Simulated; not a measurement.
MoSe: convergence with k mesh

Input of the first run (k mesh 2 × 2 × 2); the others differ in this setting and in those tied to it:

File input.yaml:

```yaml
crystal:
  lattice:
    - [3.50022959, 0.0, 0.0]
    - [0.0, 3.50022959, 0.0]
    - [0.0, 0.0, 3.50022959]
  atoms:
    - { symbol: Mo, position: [0.0, 0.0, 0.0] }
    - { symbol: Se, position: [0.5, 0.5, 0.5] }
hamiltonian:
  xc: r2scan
  pseudopotentials: { kind: paw, source: jth }
kpoints:
  mp_grid: { grid: [2, 2, 2] }
scf:
  occupations: { method: gaussian, width: 0.05 }
output:
  forces: true
  stress: true
  eigenvalues: true
```

Potentials or basis: JTH PAW.

Run with:

```bash
$ dft run input.yaml --threads 2 --pin off --max-ram 5632MiB --backend cpu --events-out ev --progress --plain --runs-dir out
```

The cell was built by a generator and needn't be a form met in nature.

Hardware: 2 threads of Arm Neoverse V1, on a shared host.

| k mesh | energy less the tightest run, at zero smearing (meV/atom) | pressure (GPa) | SCF cycles | CPU time (s) | peak memory (GiB) |
| --- | --- | --- | --- | --- | --- |
| 2 × 2 × 2 | 157.71 | -25.67 | 11 | 10 | 1.3 |
| 3 × 3 × 3 | 153.07 | -28.53 | 9 | 9.4 | 1.3 |
| 4 × 4 × 4 | -6.42 | -28.33 | 8 | 12 | 1.3 |
| 6 × 6 × 6 | 9.05 | -28.41 | 8 | 16 | 1.4 |
| 7 × 7 × 7 | -0.98 | -28.10 | 9 | 17 | 1.4 |
| 9 × 9 × 9 | 1.80 | -28.27 | 8 | 23 | 1.4 |
| 10 × 10 × 10 | 2.06 | -28.08 | 9 | 33 | 1.5 |
| 12 × 12 × 12 | 0.00 | -28.20 | 8 | 44 | 1.6 |

Not settled before the last step: the energy (to 1 meV/atom), the pressure (to 0.1 GPa). Meshes of other sizes hit other points, so gaps and Fermi surfaces needn't settle smoothly. The tightest run that finished is the yardstick and may itself not be fully converged.

Caveat, for the tightest run too: the pressure on the cell as given is tens of GPa.
